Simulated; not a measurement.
# La2SnO: a trial structure relaxed, part 2 of 2

Aim: relax a trial structure of La2SnO and see where it ends.

DFT PBE, scalar-relativistic, plane waves, PAW.

## 4. Final relaxation

The end of the coarse run is made exact in the group found at a tolerance of 0.06 Å and reduced to its primitive cell.

Contents of input.yaml:

```yaml
crystal:
  lattice:
    - [5.7249833079, 0.0, 0.0]
    - [-2.8624916539, 4.9579809809, 0.0]
    - [0.0, 0.0, 4.2998122487]
  atoms:
    - { symbol: La, position: [0.3333333333, 0.6666666667, 0.0] }
    - { symbol: La, position: [0.6666666667, 0.3333333333, 0.0] }
    - { symbol: Sn, position: [0.0, 0.0, 0.0] }
    - { symbol: O, position: [0.0, 0.0, 0.5] }
basis:
  ecutwfc: 420
kpoints:
  mp_grid: { grid: [12, 12, 12] }
hamiltonian:
  xc: pbe
scf:
  occupations: { method: gaussian, width: 0.1 }
output:
  forces: true
  stress: true
  eigenvalues: true
relax:
  adjacent_minimum: "off"
  f_tol: 0.01
  max_steps: 80
  cell: { stress_tol: 0.05 }
```

Command:

```bash
$ dft run input.yaml --threads 1 --pin off --max-ram 2560MiB --backend cpu --events-out ev --progress --plain --runs-dir out
```

Standard output (excerpt; [...] marks lines left out):

```text
Warning: RAYON_NUM_THREADS=1 ignored (pool sized by the plan → 1); use --threads N
[...]
Pseudopotentials: kind: paw
Pseudopotential: La, paw, valence charge 11, recommended cutoff 420 eV (normal), La.paw
Pseudopotential: Sn, paw, valence charge 14, recommended cutoff 420 eV (normal), Sn.paw
Pseudopotential: O, paw, valence charge 6, recommended cutoff 420 eV (normal), O.paw
Functional definition: PBE
[...]
Crystal: 4 atoms, lattice volume = 122.047 Å³
Basis set: ecut = 420 eV, 2367 PW (Γ), exchange–correlation on 80×80×60 points (8 copies of the dense FFT grid, shifted against one another)
Bands: 26, of which v1, the nominal top of the filled ones, is band 21 counted from 1 (20 counted from 0)
Symmetry: 24 space group operations
Space group: P6/mmm (ITA 191), of the structure as read, at distance tolerance 5.0e-5 Å
k-points: 133 of 1728
[...]
--- Stress (GPa, compression-positive) ---
       -0.003779       0.000000       0.000000
        0.000000      -0.003779       0.000000
        0.000000       0.000000      -0.006131
  P = ⅓ Tr σ = -0.0046 GPa (-0.046 kbar)
--- Band table (eV; the first three rows and the last of 133) ---
[... band rows left out ...]
[...]
--- Relaxed structure (3 steps of the walk, 3 accepted, 1 SCFs on fresh bases) ---
  F+E_penalty+E_count = -19089.78905184 eV   max|allowed force component| = 2.220e-16 eV/Å   (the final SCF, on the basis selected at the relaxed cell)
  cell:  # Å, volume = 121.8091 Å³
    - [5.7297794296925835, -2.889170582732373e-11, 0.0]
    - [-2.864889714821271, 4.962134544209737, 0.0]
    - [0.0, 0.0, 4.284233900917405]
  atoms:
    - { symbol: La, position: [0.33333333333333326, 0.6666666666666667, 0.0] }
    - { symbol: La, position: [0.666666666666667, 0.3333333333333333, 0.0] }
    - { symbol: Sn, position: [-1.5216380133720267e-35, 4.046358855933901e-37, 0.0] }
    - { symbol: O, position: [-1.5274483232667788e-35, -1.0925168913502567e-35, 0.49999999999999994] }
```

Wall time 1.7 min (1 thread of Arm Neoverse V2, shared host); peak memory 0.64 GiB.

The steps of the relaxation:

| step | energy from step 1 (eV/cell) | largest force component (eV/Å) | pressure (GPa) | volume (Å³) |
| --- | --- | --- | --- | --- |
| 1 | 0.0000 | 0.0000 | -0.12 | 122.05 |
| 2 | -0.0007 | 0.0000 | -0.03 | 121.85 |
| 3 | -0.0008 | 0.0000 | 0.00 | 121.81 |
| 4 | -0.0006 | 0.0000 | 0.00 | 121.81 |

Step 1 is the start. Step 4 repeats the geometry before it on a plane-wave basis chosen anew for that cell, so its energy need not be comparable with the rows above.

|  | before | after | change |
| --- | --- | --- | --- |
| a (Å) | 5.725 | 5.730 | +0.1 % |
| b (Å) | 5.725 | 5.730 | +0.1 % |
| c (Å) | 4.300 | 4.284 | -0.4 % |
| volume (Å³/atom) | 30.51 | 30.45 | -0.2 % |
| shortest distance (Å) | 2.150 | 2.142 | -0.4 % |
| space group (0.01 Å) | P6/mmm | P6/mmm | same |

Forces and stress were held to the start's 24 operations: a distortion of lower symmetry was not tested.

## 5. Changing settings: occupations.method methfessel_paxton, occupations.width 0.2

Edit input.yaml of step 4 so:

```diff
@@ -17,7 +17,7 @@
 scf:
-  occupations: { method: gaussian, width: 0.1 }
+  occupations: { method: methfessel_paxton, width: 0.2 }
 output:
   forces: true
+  eigenvalues: true
   stress: true
-  eigenvalues: true
 relax:
```

Command:

```bash
$ dft run input.yaml --threads 1 --pin off --max-ram 2560MiB --backend cpu --events-out ev --progress --plain --runs-dir out
```

Standard output (excerpt; [...] marks lines left out):

```text
Warning: RAYON_NUM_THREADS=1 ignored (pool sized by the plan → 1); use --threads N
[...]
[... 5 set-up lines as earlier in the session ...]
[...]
Crystal: 4 atoms, lattice volume = 122.047 Å³
Basis set: ecut = 420 eV, 2367 PW (Γ), exchange–correlation on 80×80×60 points (8 copies of the dense FFT grid, shifted against one another)
Bands: 26, of which v1, the nominal top of the filled ones, is band 21 counted from 1 (20 counted from 0)
[... 2 set-up lines as earlier in the session ...]
k-points: 133 of 1728
[...]
  atom   4  O      0.00000000    -0.00000000     0.00000000
[...]
--- Stress (GPa, compression-positive) ---
       -0.005393       0.000000       0.000000
        0.000000      -0.005393       0.000000
        0.000000       0.000000      -0.005142
  P = ⅓ Tr σ = -0.0053 GPa (-0.053 kbar)
--- Band table (eV; the first three rows and the last of 133) ---
[... band rows left out ...]
[...]
--- Relaxed structure (3 steps of the walk, 3 accepted, 1 SCFs on fresh bases) ---
  F+E_penalty+E_count = -19089.77898734 eV   max|allowed force component| = 1.480e-16 eV/Å   (the final SCF, on the basis selected at the relaxed cell)
  cell:  # Å, volume = 121.7205 Å³
    - [5.727247556558054, -2.8878938938697234e-11, 0.0]
    - [-2.8636237782540173, 4.959941877756068, 0.0]
    - [0.0, 0.0, 4.284905255888496]
  atoms:
    - { symbol: La, position: [0.3333333333333333, 0.6666666666666669, 0.0] }
    - { symbol: La, position: [0.666666666666667, 0.33333333333333337, 0.0] }
    - { symbol: Sn, position: [2.3636821600951093e-35, -2.281134805518436e-35, 0.0] }
    - { symbol: O, position: [2.1310165258293217e-35, -2.746466074054075e-35, 0.5] }
```

Wall time 93 s (1 thread of Arm Neoverse V2, shared host); peak memory 0.63 GiB.

```
    run     ending        energy change  pressure (GPa)  gap (eV)  force (eV/Å)  cycles     time
 step 4  converged                    0             0.0      0.00          0.00       -  1.7 min
variant  converged  -0.3 meV/atom (σ→0)             0.0      0.00          0.00      23     93 s
```

Changing the smearing moves the energy by -0.3 meV/atom (σ→0 values), and the final volume goes from 121.81 to 121.72 Å³.

## 6. What came out

What follows sums up all 2 parts. Changes of volume or cell count from the first structure of part 1.

| quantity | value |
| --- | --- |
| symmetry at the end (tolerance 0.05 Å) | space group P6/mmm (No. 191) |
| conventional cell | a = 5.730 Å, b = 5.730 Å, c = 4.284 Å, α = 90.00°, β = 90.00°, γ = 120.00° |
| volume | 30.45 Å³/atom |
| energy over the elements (uncorrected; H, N, O, F and Cl as molecules), grey Sn | -0.10 eV/atom |
| gap on the mesh | none (metal) |

In words: The space group P6/mmm (No. 191) is kept, and the volume per atom grows by 7.7 % from the first guess. It lies below the elements, which doesn't yet make it stable: competing phases were not computed in this session. No finished test with a distortion of lower symmetry is shown, so the end may be a saddle point. The runs treat La without spin-orbit coupling.
